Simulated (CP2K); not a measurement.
# CH5AlOSi (SMILES [CH2]1O[SiH2][AlH]1): BLYP-D3(BJ)/DZVP-MOLOPT-SR-GTH (core potential)

Aim: the vertical singlet–triplet gap of CH5AlOSi at BLYP-D3(BJ)/DZVP-MOLOPT-SR-GTH (core potential), from 2 runs. 

The results are computed with CP2K 2026.2.

2 further runs of the same task are left out: 2 set aside as unsound or not needed.

**1. The molecule**

CH5AlOSi: 9 atoms, total charge 0, spin state singlet. SMILES: `[CH2]1O[SiH2][AlH]1`. The coordinates come from a PBE0-D4/def2-TZVP relaxation.

Bond lengths: C1–O2 1.447 Å, O2–Si3 1.676 Å, C1–Al4 2.001 Å, Si3–Al4 2.424 Å, C1–H5 1.096 Å, C1–H6 1.096 Å, Si3–H7 1.493 Å, Si3–H8 1.493 Å, Al4–H9 1.591 Å. Some angles: C1–O2–Si3 113.4°, O2–C1–Al4 97.8°, O2–Si3–Al4 77.1°, C1–Al4–Si3 71.7°, O2–C1–H5 109.2°, O2–C1–H6 109.2°, Al4–C1–H5 116.8°, Al4–C1–H6 116.7°, O2–Si3–H7 111.1°, O2–Si3–H8 111.0°.

**2. The energy at BLYP-D3(BJ)/DZVP-MOLOPT-SR-GTH (core potential)**

The input, run.inp:

```
&GLOBAL
  PROJECT_NAME run
  RUN_TYPE ENERGY
  PRINT_LEVEL MEDIUM
&END GLOBAL
&FORCE_EVAL
  METHOD QUICKSTEP
  &DFT
    BASIS_SET_FILE_NAME BASIS_MOLOPT
    POTENTIAL_FILE_NAME GTH_POTENTIALS
    &QS
      METHOD GPW
      EPS_DEFAULT 1.0E-10
    &END QS
    &MGRID
      CUTOFF 400
      REL_CUTOFF 50
      NGRIDS 4
    &END MGRID
    &POISSON
      PERIODIC NONE
      POISSON_SOLVER MULTIPOLE
    &END POISSON
    &SCF
      SCF_GUESS ATOMIC
      EPS_SCF 1.0E-06
      MAX_SCF 150
      ADDED_MOS 3
      &DIAGONALIZATION
        ALGORITHM STANDARD
      &END DIAGONALIZATION
      &MIXING
        METHOD PULAY_MIXING
        ALPHA 0.2
        NBUFFER 8
      &END MIXING
    &END SCF
    &XC
      &XC_FUNCTIONAL BLYP
      &END XC_FUNCTIONAL
      &VDW_POTENTIAL
        POTENTIAL_TYPE PAIR_POTENTIAL
        &PAIR_POTENTIAL
          TYPE DFTD3(BJ)
          PARAMETER_FILE_NAME dftd3.dat
          REFERENCE_FUNCTIONAL BLYP
          R_CUTOFF 15
        &END PAIR_POTENTIAL
      &END VDW_POTENTIAL
    &END XC
    &PRINT
      &MOMENTS
        PERIODIC F
        REFERENCE COM
        MAX_MOMENT 1
      &END MOMENTS
      &MO ON
        ENERGIES T
        OCCUPATION_NUMBERS T
        NDIGITS 6
        &EACH
          QS_SCF 0
        &END EACH
        ADD_LAST NUMERIC
      &END MO
      &HIRSHFELD OFF
      &END HIRSHFELD
    &END PRINT
  &END DFT
  &SUBSYS
    &CELL
      ABC 11 11.5 10.7
      PERIODIC NONE
    &END CELL
    &COORD
      C     -0.309900     1.022500    -0.653500
      O      0.621100    -0.021300    -1.022900
      Si     0.767800    -1.223900     0.135800
      Al    -0.858800     0.279300     1.121100
      H     -1.090200     1.097600    -1.420100
      H      0.213300     1.986000    -0.643000
      H      2.177700    -1.338300     0.615000
      H      0.422400    -2.560600    -0.433300
      H     -1.855100     0.712400     2.283700
    &END COORD
    &TOPOLOGY
      &CENTER_COORDINATES
      &END CENTER_COORDINATES
    &END TOPOLOGY
    &KIND C
      BASIS_SET DZVP-MOLOPT-SR-GTH-q4
      POTENTIAL GTH-BLYP-q4
    &END KIND
    &KIND O
      BASIS_SET DZVP-MOLOPT-SR-GTH-q6
      POTENTIAL GTH-BLYP-q6
    &END KIND
    &KIND Si
      BASIS_SET DZVP-MOLOPT-SR-GTH-q4
      POTENTIAL GTH-BLYP-q4
    &END KIND
    &KIND Al
      BASIS_SET DZVP-MOLOPT-SR-GTH-q3
      POTENTIAL GTH-BLYP-q3
    &END KIND
    &KIND H
      BASIS_SET DZVP-MOLOPT-SR-GTH-q1
      POTENTIAL GTH-BLYP-q1
    &END KIND
  &END SUBSYS
&END FORCE_EVAL
```

On the command line:

```sh
$ OMP_NUM_THREADS=1 cp2k.psmp -i run.inp > run.out 2>&1
```

The log of the run:

```text
CP2K| version string:                                       CP2K version 2026.2
[...]
 GLOBAL| Method name                                                        CP2K
[...]
 GLOBAL| Run type                                                         ENERGY
[...]
 DFT| Spin restricted Kohn-Sham (RKS) calculation                            RKS
 DFT| Multiplicity                                                             1
[...]
 DFT| Charge                                                                   0
[...]
 FUNCTIONAL| BECKE88:
 FUNCTIONAL| LYP:
[...]
 QS| Method:                                                                 GPW
[...]
 QS| Density cutoff [a.u.]:                                                200.0
[...]
 QS| Relative density cutoff [a.u.]:                                        25.0
[...]
                             - Atoms:                                          9
[...]
                             - Spherical basis functions:                     77
[...]
 Number of electrons:                                                         22
[...]
     1 NoMix/Diag. 0.20E+00    5.3     1.02089395       -29.8480993943 -2.98E+01
[...]
    20 Pulay/Diag. 0.20E+00    7.2     0.00000052       -30.5256285718  8.27E-06
  *** SCF run converged in    20 steps ***
[...]
  Overlap energy of the core charge distribution:               0.00000053144951
  Self energy of the core charge distribution:                -78.02291541225148
  Core Hamiltonian energy:                                     22.08630986348285
  Hartree energy:                                              34.35838724955877
  Exchange-correlation energy:                                 -8.93263470148071
  Dispersion energy:                                           -0.01477610252232
  Total energy:                                               -30.52562857176339
[...]
                     Mulliken Population Analysis
 #  Atom  Element  Kind  Atomic population                           Net charge
       1     C        1          4.175874                             -0.175874
       2     O        2          6.355536                             -0.355536
       3     Si       3          3.936959                              0.063041
       4     Al       4          2.764528                              0.235472
       5     H        5          0.938007                              0.061993
       6     H        5          0.938171                              0.061829
       7     H        5          0.967822                              0.032178
       8     H        5          0.967874                              0.032126
       9     H        5          0.955230                              0.044770
 # Total charge                             22.000000                  0.000000
[...]
  Dipole moment [Debye]
    X= -0.1286782E+01 Y=  0.6089871E+00 Z=  0.1473073E+01  Total=      2.0485642
 ENERGY| Total FORCE_EVAL ( QS ) energy [hartree]            -30.525628571763388
[...]
```

Wall time 2.8 min (1 thread of Intel Xeon at 2.70GHz, shared host); peak memory 1.8 GiB.

**3. The triplet**

The input, mol.inp:

```
&GLOBAL
   PROJECT_NAME mol
   RUN_TYPE ENERGY
   PRINT_LEVEL MEDIUM
&END

&FORCE_EVAL
   METHOD Quickstep
   &DFT
      BASIS_SET_FILE_NAME BASIS_MOLOPT
      POTENTIAL_FILE_NAME GTH_POTENTIALS
      CHARGE 0
      MULTIPLICITY 3
      LSD T
      &QS
         METHOD GPW
         EPS_DEFAULT 1.0E-10
      &END
      &MGRID
         CUTOFF 400
         REL_CUTOFF 50
         NGRIDS 4
      &END
      &POISSON
         PERIODIC NONE
         POISSON_SOLVER MULTIPOLE
      &END
      &SCF
         SCF_GUESS ATOMIC
         EPS_SCF 1.0E-05
         MAX_SCF 40
         &OT ON
            MINIMIZER DIIS
            PRECONDITIONER FULL_ALL
         &END
         &OUTER_SCF
            EPS_SCF 1.0E-05
            MAX_SCF 2
         &END
      &END
      &XC
         &XC_FUNCTIONAL BLYP
         &END
         &VDW_POTENTIAL
            POTENTIAL_TYPE PAIR_POTENTIAL
            &PAIR_POTENTIAL
               TYPE DFTD3(BJ)
               PARAMETER_FILE_NAME dftd3.dat
               REFERENCE_FUNCTIONAL BLYP
               R_CUTOFF 15
            &END
         &END
      &END
      &PRINT
         &MOMENTS
            PERIODIC F
            REFERENCE COM
            MAX_MOMENT 1
         &END
         &MO_CUBES
            NLUMO 2
            NHOMO -1
            WRITE_CUBE F
         &END
         &HIRSHFELD OFF
         &END
      &END
   &END
   &SUBSYS
      &CELL
         ABC [angstrom] 11 11.5 10.7
         PERIODIC NONE
      &END
      &COORD
         C      5.028800     7.059800     4.264700
         O      5.959800     6.016000     3.895300
         Si     6.106500     4.813400     5.054000
         Al     4.479900     6.316600     6.039300
         H      4.248500     7.134900     3.498100
         H      5.552000     8.023300     4.275200
         H      7.516400     4.699000     5.533200
         H      5.761100     3.476700     4.484900
         H      3.483600     6.749700     7.201900
      &END
      &KIND C
         BASIS_SET DZVP-MOLOPT-SR-GTH-q4
         POTENTIAL GTH-BLYP-q4
      &END
      &KIND O
         BASIS_SET DZVP-MOLOPT-SR-GTH-q6
         POTENTIAL GTH-BLYP-q6
      &END
      &KIND Si
         BASIS_SET DZVP-MOLOPT-SR-GTH-q4
         POTENTIAL GTH-BLYP-q4
      &END
      &KIND Al
         BASIS_SET DZVP-MOLOPT-SR-GTH-q3
         POTENTIAL GTH-BLYP-q3
      &END
      &KIND H
         BASIS_SET DZVP-MOLOPT-SR-GTH-q1
         POTENTIAL GTH-BLYP-q1
      &END
   &END
&END
```

On the command line:

```sh
$ OMP_NUM_THREADS=1 cp2k.psmp -i mol.inp > mol.out 2>&1
```

The log of the run (excerpt; [...] marks lines left out):

```text
CP2K| version string:                                       CP2K version 2026.2
[...]
 GLOBAL| Method name                                                        CP2K
[...]
 GLOBAL| Run type                                                         ENERGY
[...]
 DFT| Spin unrestricted (spin-polarized) Kohn-Sham calculation               UKS
 DFT| Multiplicity                                                             3
[...]
 DFT| Charge                                                                   0
[...]
 FUNCTIONAL| BECKE88:
 FUNCTIONAL| LYP:
[...]
 QS| Method:                                                                 GPW
[...]
 QS| Density cutoff [a.u.]:                                                200.0
[...]
 QS| Relative density cutoff [a.u.]:                                        25.0
[...]
                             - Atoms:                                          9
[...]
                             - Spherical basis functions:                     77
[...]
 Number of electrons:                                                         12
[...]
     1 OT DIIS     0.15E+00   12.1     0.09428218       -28.4517777672 -2.85E+01
[...]
    21 OT DIIS     0.15E+00    5.6     0.00000389       -30.4134365498 -3.20E-07
  *** SCF run converged in    21 steps ***
[...]
  Overlap energy of the core charge distribution:               0.00000053144951
  Self energy of the core charge distribution:                -78.02291541225148
  Core Hamiltonian energy:                                     22.08374711797077
  Hartree energy:                                              34.43078724726647
  Exchange-correlation energy:                                 -8.89027993168417
  Dispersion energy:                                           -0.01477610252232
  Total energy:                                               -30.41343654977123
[...]
                     Mulliken Population Analysis
 #  Atom  Element  Kind  Atomic population (alpha,beta) Net charge  Spin moment
       1     C        1         2.121574     2.016465    -0.138039     0.105109
       2     O        2         3.180755     3.150977    -0.331732     0.029778
       3     Si       3         2.219776     1.585739     0.194486     0.634037
[...]
  Dipole moment [Debye]
    X=  0.5956214E+00 Y= -0.9795757E+00 Z=  0.1933843E+00  Total=      1.1626396
[...]
 HOMO - LUMO gap [eV] :    0.190115
 ENERGY| Total FORCE_EVAL ( QS ) energy [hartree]            -30.413436549771230
[...]
```

Wall time 7.8 min (1 thread of Intel Xeon at 2.70GHz, shared host); peak memory 1.4 GiB.

**4. Outcome**

Level: BLYP-D3(BJ)/DZVP-MOLOPT-SR-GTH (core potential).

| quantity | value |
| --- | --- |
| singlet: total energy | -30.52563 Eh |
| singlet: dipole moment | 2.05 D |
| singlet: HOMO energy | -5.65 eV |
| singlet: LUMO energy | -2.35 eV |
| singlet: HOMO–LUMO gap | 3.30 eV |
| singlet: dispersion energy | -38.79 kJ/mol |
| triplet: total energy | -30.41344 Eh |
| triplet: dipole moment | 1.16 D |
| triplet: HOMO energy (highest over α and β) | -2.91 eV |
| triplet: dispersion energy | -38.79 kJ/mol |
| triplet: ⟨S²⟩ | 2.004 |
| vertical energy of the triplet above the singlet | 3.053 eV |

In words: At this shape the triplet lies 3.05 eV (70 kcal/mol) above the singlet.
